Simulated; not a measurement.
# Mo2Rh: from a guess to a relaxed structure, part 3 of 3

The task: take a trial cell of Mo2Rh to zero force and stress.

DFT PBE, scalar-relativistic, plane waves, PAW.

**5. Full relaxation**

The end of the coarse run is made exact in the group found at a tolerance of 0.06 Å and reduced to its primitive cell, now 3 atoms.

input.yaml

```yaml
crystal:
  lattice:
    - [4.4692312989, 0.0, 0.0]
    - [0.0, 4.4692312989, 0.0]
    - [0.0, 0.0, 2.7144156368]
  atoms:
    - { symbol: Mo, position: [0.5, 0.0, 0.0] }
    - { symbol: Mo, position: [0.0, 0.5, 0.0] }
    - { symbol: Rh, position: [0.5, 0.5, 0.5] }
basis:
  ecutwfc: 420
kpoints:
  mp_grid: { grid: [10, 10, 16] }
hamiltonian:
  xc: pbe
scf:
  occupations: { method: gaussian, width: 0.1 }
output:
  forces: true
  stress: true
  eigenvalues: true
relax:
  adjacent_minimum: "off"
  f_tol: 0.01
  max_steps: 80
  cell: { stress_tol: 0.05 }
```

On the command line:

```console
$ dft run input.yaml --threads 1 --pin off --max-ram 2560MiB --backend cpu --events-out ev --progress --plain --runs-dir out
```

Log:

```text
Warning: RAYON_NUM_THREADS=1 ignored (pool sized by the plan → 1); use --threads N
Engine: dft, aarch64-unknown-linux-gnu
Pseudopotentials: kind: paw
Pseudopotential: Mo, paw, valence charge 14, recommended cutoff 420 eV (normal), Mo.paw
Pseudopotential: Rh, paw, valence charge 17, recommended cutoff 420 eV (normal), Rh.paw
Functional definition: PBE
  parameter kappa = 0.804
  parameter beta = 0.06672455060314922
  exchange = pbe_x(kappa = kappa, mu = beta*pi^2/3)
  correlation = pbe_c(beta = beta)
Crystal: 3 atoms, lattice volume = 54.218 Å³
Basis set: ecut = 420 eV, 1073 PW (Γ), exchange–correlation on 60×60×40 points (8 copies of the dense FFT grid, shifted against one another)
Bands: 27, of which v1, the nominal top of the filled ones, is band 23 counted from 1 (22 counted from 0)
Symmetry: 16 space group operations
Space group: P4/mmm (ITA 123), of the structure as read, at distance tolerance 3.8e-5 Å
k-points: 189 of 1600
Non-local potential: Mo, projectors of the file, l = 0: 3, l = 1: 2, l = 2: 2, l = 3: 1
Non-local potential: Rh, projectors of the file, l = 0: 3, l = 1: 2, l = 2: 2, l = 3: 1
PAW form: soft (Blöchl's): semilocal exchange-correlation on the pseudo side does not see the compensation charge
PAW one-centre angular grid: Mo, 590 points (default); XC on 64 Gauss nodes
PAW one-centre angular grid: Rh, 590 points (default); XC on 64 Gauss nodes
Initial density: superposition of atomic densities (neutral atoms: chi_scale 0, normalization atom), corrected by the library's trained network
Initial wavefunctions: pseudopotential atomic-orbital guess
Functional: x = pbe(κ = 0.804, μ = 0.2195149727645171), c = pbe(β = 0.06672455060314922)
SCF iter   1: F=—  HF=-16312.316648 eV  |F-HF|=—  |Δ(HF+E_count)|=         —  Δρ=7.06e-3  dr2=6.02e-2  ethr=1.77e-3  ⟨swp⟩=5.4  Hψ=18838  notcnv=0
preconditioner: auto → Kerker (q_TF=auto, 2.645 Å⁻¹)  [metal: Δε(μ)=0.010 eV  Ē_g=4.080 eV  σ=0.100 eV  W_gap=0.05  n_scr=10 (ndim 8)  ℏωp=23.1 eV  f_vac=0.000  D(μ)=3.60/eV (n_scr^D=38)]
SCF iter   2: F=—  HF=-16312.312136 eV  |F-HF|=—  |Δ(HF+E_count)|=   4.51e-3  Δρ=3.44e-3  dr2=1.97e-2  ethr=1.34e-4  ⟨swp⟩=1.1  Hψ=6633  notcnv=0
SCF iter   3: F=—  HF=-16312.308561 eV  |F-HF|=—  |Δ(HF+E_count)|=   3.57e-3  Δρ=1.02e-3  dr2=2.13e-3  ethr=4.38e-5  ⟨swp⟩=1.6  Hψ=5365  notcnv=0
SCF iter   4: F=—  HF=-16312.308033 eV  |F-HF|=—  |Δ(HF+E_count)|=   5.28e-4  Δρ=3.85e-4  dr2=1.36e-4  ethr=4.72e-6  ⟨swp⟩=2.0  Hψ=6230  notcnv=0
SCF iter   5: F=—  HF=-16312.308027 eV  |F-HF|=—  |Δ(HF+E_count)|=   6.42e-6  Δρ=1.02e-4  dr2=6.43e-6  ethr=3.01e-7  ⟨swp⟩=2.0  Hψ=6214  notcnv=0
SCF iter   6: F=—  HF=-16312.308045 eV  |F-HF|=—  |Δ(HF+E_count)|=   1.86e-5  Δρ=2.88e-5  dr2=4.62e-7  ethr=1.43e-8  ⟨swp⟩=2.0  Hψ=6466  notcnv=0
SCF iter   7: F=-16312.308046 eV  HF=-16312.308046 eV  |F-HF|=1.23e-8  |Δ(HF+E_count)|=   2.17e-7  Δρ=5.73e-6  dr2=1.25e-8  ethr=2.22e-10  ⟨swp⟩=5.6  Hψ=19096  notcnv=0
the search or the solves at the SCF's close seem to have found levels that the self-consistency loop had missed (the run counts 1). By its estimate they hold under 1e-12 electrons; where the run keeps them, the occupations were computed again with them
SCF 1 converged in 7 iterations: F = -16312.308046 eV  dr2 = 1.25e-8
relax step   1: F+E_penalty+E_count = -16312.30804561 eV  Δ(F+E_penalty+E_count) = +0.000e0 eV  max|allowed force component| = 2.356e-28 eV/Å  Δτ_max = 0.0000 Å  P = +0.125 GPa  Ω = 54.218 Å³  (7 SCF iters, dr2 threshold 1.00e-7 eV, accepted)
Crystal: 3 atoms, lattice volume = 54.527 Å³
Basis set: ecut = 420 eV, 1089 PW (Γ), exchange–correlation on 60×60×40 points (8 copies of the dense FFT grid, shifted against one another)
Initial density: handed on by an earlier stage of this run
Initial wavefunctions: those handed on with the density
iter 1 solved again at ethr=7.73e-6 eV; its pass at ethr=3.10e-3 eV (dr2=3.48e-3 eV) is discarded
SCF iter   1: F=—  HF=-16312.315422 eV  |F-HF|=—  |Δ(HF+E_count)|=         —  Δρ=3.15e-3  dr2=3.73e-3  ethr=7.73e-6  ⟨swp⟩=1.6  Hψ=29371  notcnv=0
preconditioner: auto → Kerker (q_TF=auto, 2.642 Å⁻¹)  [metal: Δε(μ)=0.006 eV  Ē_g=4.056 eV  σ=0.100 eV  W_gap=0.04  n_scr=10 (ndim 8)  ℏωp=23.0 eV  f_vac=0.000  D(μ)=3.58/eV (n_scr^D=38)]
SCF iter   2: F=—  HF=-16312.314800 eV  |F-HF|=—  |Δ(HF+E_count)|=   6.22e-4  Δρ=1.72e-3  dr2=1.27e-3  ethr=7.73e-6  ⟨swp⟩=1.0  Hψ=5103  notcnv=0
SCF iter   3: F=—  HF=-16312.314510 eV  |F-HF|=—  |Δ(HF+E_count)|=   2.90e-4  Δρ=2.80e-4  dr2=5.88e-5  ethr=2.82e-6  ⟨swp⟩=2.3  Hψ=7262  notcnv=0
SCF iter   4: F=—  HF=-16312.314502 eV  |F-HF|=—  |Δ(HF+E_count)|=   8.57e-6  Δρ=8.28e-5  dr2=5.71e-6  ethr=1.31e-7  ⟨swp⟩=2.0  Hψ=5897  notcnv=0
SCF iter   5: F=—  HF=-16312.314502 eV  |F-HF|=—  |Δ(HF+E_count)|=   2.76e-7  Δρ=2.63e-5  dr2=8.07e-7  ethr=1.27e-8  ⟨swp⟩=2.1  Hψ=6088  notcnv=0
SCF iter   6: F=-16312.314502 eV  HF=-16312.314502 eV  |F-HF|=5.63e-9  |Δ(HF+E_count)|=   3.50e-8  Δρ=9.22e-6  dr2=6.41e-8  ethr=6.67e-10  ⟨swp⟩=4.5  Hψ=17403  notcnv=0
the search or the solves at the SCF's close seem to have found levels that the self-consistency loop had missed (the run counts 5). By its estimate they hold under 1e-12 electrons; where the run keeps them, the occupations were computed again with them
SCF 2 converged in 6 iterations: F = -16312.314502 eV  dr2 = 6.41e-8
relax step   2: F+E_penalty+E_count = -16312.31450156 eV  Δ(F+E_penalty+E_count) = -6.456e-3 eV  max|allowed force component| = 1.578e-29 eV/Å  Δτ_max = 0.0000 Å  P = -0.257 GPa  Ω = 54.527 Å³  energy of the carried Pulay correction = -1.380e-4 eV  (6 SCF iters, dr2 threshold 3.00e-7 eV, accepted)
Crystal: 3 atoms, lattice volume = 54.385 Å³
iter 1 solved again at ethr=9.71e-7 eV; its pass at ethr=3.10e-3 eV (dr2=4.37e-4 eV) is discarded
SCF iter   1: F=—  HF=-16312.316210 eV  |F-HF|=—  |Δ(HF+E_count)|=         —  Δρ=1.00e-3  dr2=3.99e-4  ethr=9.71e-7  ⟨swp⟩=2.0  Hψ=29842  notcnv=0
preconditioner: auto → Kerker (q_TF=auto, 2.644 Å⁻¹)  [metal: Δε(μ)=0.004 eV  Ē_g=4.058 eV  σ=0.100 eV  W_gap=0.02  n_scr=10 (ndim 8)  ℏωp=23.1 eV  f_vac=0.000  D(μ)=3.59/eV (n_scr^D=38)]
SCF iter   2: F=—  HF=-16312.316148 eV  |F-HF|=—  |Δ(HF+E_count)|=   6.29e-5  Δρ=5.44e-4  dr2=1.29e-4  ethr=8.86e-7  ⟨swp⟩=1.0  Hψ=5106  notcnv=0
SCF iter   3: F=—  HF=-16312.316124 eV  |F-HF|=—  |Δ(HF+E_count)|=   2.39e-5  Δρ=9.47e-5  dr2=5.97e-6  ethr=2.88e-7  ⟨swp⟩=2.5  Hψ=7764  notcnv=0
SCF iter   4: F=—  HF=-16312.316123 eV  |F-HF|=—  |Δ(HF+E_count)|=   5.41e-7  Δρ=2.48e-5  dr2=5.66e-7  ethr=1.33e-8  ⟨swp⟩=2.1  Hψ=6193  notcnv=0
iter 5 did not close the SCF: its close was put off for the readings that it lacked (scf_convergence_deferred on its scf_iter line)
SCF iter   5: F=-16312.316123 eV  HF=-16312.316123 eV  |F-HF|=1.41e-8  |Δ(HF+E_count)|=   2.52e-8  Δρ=7.41e-6  dr2=5.43e-8  ethr=1.26e-9  ⟨swp⟩=2.0  Hψ=5894  notcnv=0
SCF iter   6: F=-16312.316123 eV  HF=-16312.316123 eV  |F-HF|=3.51e-10  |Δ(HF+E_count)|=   2.88e-9  Δρ=2.47e-6  dr2=4.10e-9  ethr=1.21e-10  ⟨swp⟩=2.1  Hψ=15039  notcnv=0
SCF 3 converged in 6 iterations: F = -16312.316123 eV  dr2 = 4.10e-9
relax step   3: F+E_penalty+E_count = -16312.31612303 eV  Δ(F+E_penalty+E_count) = -1.621e-3 eV  max|allowed force component| = 9.466e-30 eV/Å  Δτ_max = 0.0000 Å  P = +0.003 GPa  Ω = 54.385 Å³  energy of the carried Pulay correction = -7.787e-5 eV  (6 SCF iters, dr2 threshold 3.00e-7 eV, accepted)
Crystal: 3 atoms, lattice volume = 54.388 Å³
iter 1 solved again at ethr=1.32e-9 eV; its pass at ethr=3.10e-3 eV (dr2=5.92e-7 eV) is discarded
SCF iter   1: F=—  HF=-16312.316122 eV  |F-HF|=—  |Δ(HF+E_count)|=         —  Δρ=4.30e-5  dr2=7.08e-7  ethr=1.32e-9  ⟨swp⟩=3.0  Hψ=27587  notcnv=0
preconditioner: auto → Kerker (q_TF=auto, 2.643 Å⁻¹)  [metal: Δε(μ)=0.009 eV  Ē_g=4.059 eV  σ=0.100 eV  W_gap=0.05  n_scr=10 (ndim 8)  ℏωp=23.1 eV  f_vac=0.000  D(μ)=3.59/eV (n_scr^D=38)]
SCF iter   2: F=—  HF=-16312.316125 eV  |F-HF|=—  |Δ(HF+E_count)|=   3.29e-6  Δρ=2.36e-5  dr2=2.42e-7  ethr=1.32e-9  ⟨swp⟩=1.0  Hψ=5104  notcnv=0
SCF iter   3: F=—  HF=-16312.316125 eV  |F-HF|=—  |Δ(HF+E_count)|=   5.49e-8  Δρ=3.88e-6  dr2=9.98e-9  ethr=5.38e-10  ⟨swp⟩=2.4  Hψ=7627  notcnv=0
iter 4 did not close the SCF: its close was put off for the readings that it lacked (scf_convergence_deferred on its scf_iter line)
SCF iter   4: F=-16312.316125 eV  HF=-16312.316125 eV  |F-HF|=1.09e-10  |Δ(HF+E_count)|=  8.88e-10  Δρ=1.11e-6  dr2=7.53e-10  ethr=2.22e-11  ⟨swp⟩=2.1  Hψ=6160  notcnv=0
iter 5 did not close the SCF: its close was put off for the readings that it lacked (scf_convergence_deferred on its scf_iter line)
SCF iter   5: F=-16312.316125 eV  HF=-16312.316125 eV  |F-HF|=3.82e-11  |Δ(HF+E_count)|=  7.28e-12  Δρ=3.34e-7  dr2=1.10e-10  ethr=1.67e-12  ⟨swp⟩=2.4  Hψ=7326  notcnv=0
SCF iter   6: F=-16312.316125 eV  HF=-16312.316125 eV  |F-HF|=3.64e-12  |Δ(HF+E_count)|=  7.28e-12  Δρ=1.15e-7  dr2=1.03e-11  ethr=1.00e-12  ⟨swp⟩=1.9  Hψ=11935  notcnv=0
SCF 4 converged in 6 iterations: F = -16312.316125 eV  dr2 = 1.03e-11
relax step   4: F+E_penalty+E_count = -16312.31612477 eV  Δ(F+E_penalty+E_count) = -1.738e-6 eV  max|allowed force component| = 5.259e-30 eV/Å  Δτ_max = 0.0000 Å  P = +0.001 GPa  Ω = 54.388 Å³  energy of the carried Pulay correction = -7.942e-5 eV  (6 SCF iters, dr2 threshold 6.31e-9 eV, accepted)
Basis set: ecut = 420 eV, 1089 PW (Γ), exchange–correlation on 64×64×36 points (8 copies of the dense FFT grid, shifted against one another)
Initial wavefunctions: pseudopotential atomic-orbital guess (no wavefunctions were taken with the density)
iter 1 solved again at ethr=8.63e-8 eV; its pass at ethr=3.10e-3 eV (dr2=3.88e-5 eV) is discarded
SCF iter   1: F=—  HF=-16312.316124 eV  |F-HF|=—  |Δ(HF+E_count)|=         —  Δρ=1.60e-4  dr2=3.58e-7  ethr=8.63e-8  ⟨swp⟩=3.9  Hψ=34712  notcnv=0
SCF iter   2: F=—  HF=-16312.316194 eV  |F-HF|=—  |Δ(HF+E_count)|=   7.03e-5  Δρ=8.11e-5  dr2=8.82e-8  ethr=7.95e-10  ⟨swp⟩=1.9  Hψ=7079  notcnv=0
SCF iter   3: F=—  HF=-16312.316212 eV  |F-HF|=—  |Δ(HF+E_count)|=   1.78e-5  Δρ=2.22e-6  dr2=2.81e-10  ethr=1.96e-10  ⟨swp⟩=1.1  Hψ=5447  notcnv=0
iter 4 did not close the SCF: its close was put off for the readings that it lacked (scf_convergence_deferred on its scf_iter line)
SCF iter   4: F=-16312.316212 eV  HF=-16312.316212 eV  |F-HF|=1.09e-11  |Δ(HF+E_count)|=   9.39e-9  Δρ=2.50e-7  dr2=1.90e-11  ethr=1.00e-12  ⟨swp⟩=2.1  Hψ=8960  notcnv=0
iter 5 did not close the SCF: its close was put off for the readings that it lacked (scf_convergence_deferred on its scf_iter line)
SCF iter   5: F=-16312.316212 eV  HF=-16312.316212 eV  |F-HF|=3.64e-12  |Δ(HF+E_count)|=    0.00e0  Δρ=7.24e-8  dr2=1.24e-12  ethr=1.00e-12  ⟨swp⟩=1.0  Hψ=5103  notcnv=0
iter 6 did not close the SCF: its close was put off for the readings that it lacked (scf_convergence_deferred on its scf_iter line)
SCF iter   6: F=-16312.316212 eV  HF=-16312.316212 eV  |F-HF|=1.82e-12  |Δ(HF+E_count)|=  1.82e-12  Δρ=1.53e-8  dr2=2.23e-13  ethr=1.00e-12  ⟨swp⟩=1.0  Hψ=5103  notcnv=0
iter 7 did not close the SCF: its close was put off for the readings that it lacked (scf_convergence_deferred on its scf_iter line)
SCF iter   7: F=-16312.316212 eV  HF=-16312.316212 eV  |F-HF|=1.82e-12  |Δ(HF+E_count)|=    0.00e0  Δρ=5.83e-9  dr2=3.06e-14  ethr=1.00e-12  ⟨swp⟩=1.0  Hψ=5103  notcnv=0
SCF iter   8: F=-16312.316212 eV  HF=-16312.316212 eV  |F-HF|=0.00e0  |Δ(HF+E_count)|=  1.82e-12  Δρ=2.54e-9  dr2=4.31e-15  ethr=1.00e-12  ⟨swp⟩=2.9  Hψ=15885  notcnv=0
SCF 5 converged in 8 iterations: F = -16312.316212 eV  dr2 = 4.31e-15
relax step   5: F+E_penalty+E_count = -16312.31621181 eV  Δ(F+E_penalty+E_count) = -8.705e-5 eV  max|allowed force component| = 1.052e-29 eV/Å  Δτ_max = 0.0000 Å  P = +0.001 GPa  Ω = 54.388 Å³  stress off target by 1.51e-3 GPa  SCF on the basis re-selected at this cell (its energy is not comparable with the rows above)  (8 SCF iters)
basis re-selected at this cell: Δ(F+E_penalty+E_count) = -8.705e-5 eV, ΔP = -0.001 GPa vs the last step (what re-selecting the basis moved, of the pressure what is left beyond the Pulay correction that the steps carried, after the strain that the cell walked since its last selection, with what the two solves' SCF thresholds leave and, on support functions, any second-order correction that the steps lacked; it is no measure of the basis error at this ecutwfc). The dense FFT grid was sized anew with the basis: this SCF ran on 32×32×18 points, the steps before it on 30×30×20, so part of this shift can come from that change (see relax.cell in the input reference). This SCF's stress stands 1.51e-3 GPa from its target on what of the cell is left free (relax.cell.stress_tol is 5.00e-2 GPa) and its largest allowed force component is 1.05e-29 eV/Å (relax.f_tol is 1.00e-2 eV/Å): within both
SCF converged after 8 iterations
Free energy (F): -16312.316212 eV
Harris-Foulkes:  -16312.316212 eV  (|F-HF|=0.00e0)
Internal energy: -16312.298284 eV  (E = F + TS)
E sigma→0 (E₀):  -16312.307248 eV
Entropy (-TS):   -0.017927 eV (-5.976 meV/atom)
Fermi energy:    17.155218 eV
--- Per-component energies (eV) ---
  E_band       = -394.859062
  E_kinetic    = 1452.554762
  E_local      = -4488.653306  (includes V_loc(G=0)·N_el)
  E_nonlocal   = 641.455154
  E_hartree    = 1646.022862
  E_xc         = -586.403517
  E_vxc        = -733.265811  (∫ρ·V_xc dr)
  E_paw        = -9989.508244  (= ΣΔE_a)
  E_vpaw       = -558.996557  (= ΣTr[D̂ρ^β])
  E_aug_tail   = 0.000969  (compensation charges beyond the density's cutoff)
  E_ewald      = -4987.766964
  E_smearing   = -0.017927  (= −TS)
  E_closure    = 0.000000  (closes the sum)
  Σ components = -16312.316212   (vs F -16312.316212, Δ=0.00e0)
--- Forces (eV/Å), atoms counted from 1 ---
  atom   1  Mo    -0.00000000     0.00000000     0.00000000
  atom   2  Mo    -0.00000000     0.00000000     0.00000000
  atom   3  Rh    -0.00000000    -0.00000000     0.00000000
  max |Σ_I F_I| component: 4.42e-29 eV/Å
--- Stress (GPa, compression-positive) ---
        0.001507      -0.000000       0.000000
       -0.000000       0.001507      -0.000000
        0.000000      -0.000000      -0.000991
  P = ⅓ Tr σ = 0.0007 GPa (0.007 kbar)
--- Band table (eV; the first three rows and the last of 189) ---
  k-point 0: bands = ["-61.9201", "-43.9738", "-43.9404", "-29.8638", "-29.8638", "-29.6046", "-18.1326", "-18.1326", "-17.9307", "-17.9307", "-17.4151", "-17.3902", "10.0707", "11.3315", "11.9681", "12.0033", "14.1482", "14.4354", "14.4354", "15.3723", "15.9251", "17.8223", "18.8366", "18.8366", "19.2817", "19.3180", "19.3180"]
  k-point 1: bands = ["-61.9186", "-43.9689", "-43.9353", "-29.8617", "-29.8617", "-29.6202", "-18.1292", "-18.1292", "-17.9268", "-17.9268", "-17.4594", "-17.4334", "10.1892", "11.4572", "12.0558", "12.0721", "14.2131", "14.3673", "14.3673", "15.4930", "16.0172", "17.7758", "18.1825", "18.1825", "19.2952", "19.4215", "19.4215"]
  k-point 2: bands = ["-61.9143", "-43.9547", "-43.9210", "-29.8554", "-29.8554", "-29.6644", "-18.1196", "-18.1196", "-17.9156", "-17.9156", "-17.5845", "-17.5554", "10.5337", "11.8155", "12.2119", "12.3570", "14.1816", "14.1816", "14.3981", "15.8647", "16.3005", "17.2725", "17.2725", "17.6354", "18.9428", "18.9428", "19.3339"]
  k-point 188: bands = ["-61.8802", "-43.8235", "-43.8235", "-30.0229", "-29.8122", "-29.8122", "-18.4607", "-18.4607", "-18.0551", "-17.9947", "-17.8558", "-17.7739", "11.2830", "11.2830", "11.7560", "12.0182", "12.3276", "16.5728", "16.7279", "16.7279", "16.7676", "18.1605", "19.3835", "19.6248", "19.6248", "20.1791", "20.5703"]
--- Relaxed structure (4 steps of the walk, 4 accepted, 1 SCFs on fresh bases) ---
  F+E_penalty+E_count = -16312.31621181 eV   max|allowed force component| = 1.052e-29 eV/Å   (the final SCF, on the basis selected at the relaxed cell)
  cell:  # Å, volume = 54.3880 Å³
    - [4.501364625076609, 5.799174277713849e-33, 1.4782243644516496e-33]
    - [5.344337079461783e-33, 4.501364625076609, 5.685464978150833e-34]
    - [4.4890546948595275e-34, 3.4531027836867175e-34, 2.6842004122286975]
  atoms:
    - { symbol: Mo, position: [0.5, 1.6968255571089726e-34, 7.387360294927671e-35] }
    - { symbol: Mo, position: [3.250393236760251e-35, 0.5, -3.626123390037968e-36] }
    - { symbol: Rh, position: [0.5, 0.5, 0.5] }
```

It took 69 s on 1 thread of Arm Neoverse V2, shared host; peak memory 0.49 GiB.

The steps of the relaxation:

```csv
step,E - E(step 1) (eV/cell),largest force component (eV/Å),pressure (GPa),volume (Å³)
1,0.0000,0.0000,0.12,54.22
2,-0.0065,0.0000,-0.26,54.53
3,-0.0081,0.0000,0.00,54.38
4,-0.0081,0.0000,0.00,54.39
5,-0.0082,0.0000,0.00,54.39
```

Step 1 is the start. Step 5 repeats the geometry before it on a plane-wave basis chosen anew for that cell, so its energy need not be comparable with the rows above.

|  | before | after | change |
| --- | --- | --- | --- |
| a (Å) | 4.469 | 4.501 | +0.7 % |
| b (Å) | 4.469 | 4.501 | +0.7 % |
| c (Å) | 2.714 | 2.684 | -1.1 % |
| volume (Å³/atom) | 18.07 | 18.13 | +0.3 % |
| shortest distance (Å) | 2.614 | 2.620 | +0.2 % |
| space group (0.01 Å) | P4/mmm | P4/mmm | same |

The run keeps the 16 symmetry operations of the start, so it could not have lowered the symmetry.

**6. What came out**

The summary covers parts 1 to 3. Changes of volume or cell count from the first structure of part 1.

| quantity | value |
| --- | --- |
| symmetry at the end (tolerance 0.05 Å) | space group P4/mmm (No. 123) |
| conventional cell | a = 4.501 Å, b = 4.501 Å, c = 2.684 Å, α = 90.00°, β = 90.00°, γ = 90.00° |
| volume | 18.13 Å³/atom |
| energy over the elements | +0.88 eV/atom |
| gap on the mesh | none (metal) |

The symmetry goes from space group I4cm (No. 108) to space group P4/mmm (No. 123), and the volume per atom shrinks by 10.2 % from the first guess. The formation energy is positive, so the separate elements lie lower. No finished test with a distortion of lower symmetry is shown, so the end may be a saddle point. Other magnetic orders were not searched.
